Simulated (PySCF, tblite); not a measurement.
# C5H8BN: geometry, infrared bands and NMR shifts

Wanted: the infrared bands and NMR shifts of C5H8BN (`Bc1ccn(C)c1`), by calculation.

The runs use tblite 0.8.0 and PySCF 2.14.0, with density-fitted response routines of our own; the level of theory stands in each step. All values are computed, except where a source is named. Atoms are numbered from 0 throughout.

## Step 1: The molecule as given

15 atoms, charge 0, multiplicity 1; geometry from: force field or distance geometry start.

Bonds of the start (Å): B0–C1 1.59, C1–C2 1.35, C2–C3 1.40, C3–N4 1.34, N4–C5 1.46, N4–C6 1.34, C6–C1 1.39, B0–H7 1.19, B0–H8 1.19, C2–H9 1.09, C3–H10 1.08, C5–H11 1.11, C5–H12 1.11, C5–H13 1.11, C6–H14 1.08.

## Step 2: Geometry optimisation with GFN2-xTB

The job: settings as JSON, then the geometry in Å.

```
{"job": {"kind": "relax", "xc": "GFN2-xTB", "basis": "xTB"}, "charge": 0, "multiplicity": 1}
B      2.794200    -0.322900    -0.031900
C      1.273700     0.134700    -0.077800
C      0.785700     1.379800    -0.279600
C     -0.611600     1.275700    -0.228400
N     -0.937900    -0.001500     0.030200
C     -2.275400    -0.572300     0.165400
C      0.194700    -0.720800     0.117700
H      3.113800    -1.049400    -0.921700
H      3.214300    -0.606500     1.041100
H      1.341500     2.301500    -0.464400
H     -1.285400     2.106500    -0.355500
H     -2.630400    -0.413200     1.208400
H     -2.267800    -1.668900     0.020000
H     -2.926100    -0.053400    -0.563900
H      0.212400    -1.781200     0.318500
```

Run with:

```sh
OMP_NUM_THREADS=1 python probes_run.py task.json out
```

The driver reads the jobs from task.json and runs them one after another.

**Question.** This job is followed by: GFN2-xTB harmonic vibrations, gas phase; GIAO PBE0/pcSseg-1 NMR shielding, non-relativistic, gas phase. What will the session give for the following? strongest single infrared mode (GFN2-xTB); zero-point energy (GFN2-xTB); ¹³C shifts against TMS (PBE0/pcSseg-1); ¹H shifts against TMS (PBE0/pcSseg-1, means over atoms taken as alike); ¹¹B shifts against BF3·OEt2 (PBE0/pcSseg-1); ¹⁵N shifts against NH3 (PBE0/pcSseg-1).

As calculated:

```
                                                              quantity                                 value
                             strongest single infrared mode (GFN2-xTB)                 2616 cm⁻¹, 198 km/mol
                                          zero-point energy (GFN2-xTB)                         74.2 kcal/mol
                                ¹³C shifts against TMS (PBE0/pcSseg-1)  142.8, 137.3, 128.7, 126.0, 36.8 ppm
¹H shifts against TMS (PBE0/pcSseg-1, means over atoms taken as alike)      7.13, 7.00, 6.84, 6.72, 3.82 ppm
                           ¹¹B shifts against BF3·OEt2 (PBE0/pcSseg-1)                              62.4 ppm
                                ¹⁵N shifts against NH3 (PBE0/pcSseg-1)                             186.9 ppm
```

What this shows: Over 83 steps the energy fell by 0.846 eV; of the close pairs, C1–C2 changed most, 1.352 to 1.429 Å. All 39 modes are real, so the xTB geometry is a minimum. The strongest single mode, at 2616 cm⁻¹, moves mainly H7. Unscaled tight-binding wavenumbers are off by several per cent, some by more. Its intensities can rank the bands wrongly. NICS(1)zz of -27 ppm above the planar ring from C1 marks a diatropic (aromatic) ring current.

Wall-clock times with 15 atoms in the input: PBE0/pcSseg-1 NMR shielding in PySCF, 27 s, on one thread of Intel Xeon Platinum 8259CL. The hosts were shared, so the times are rough.
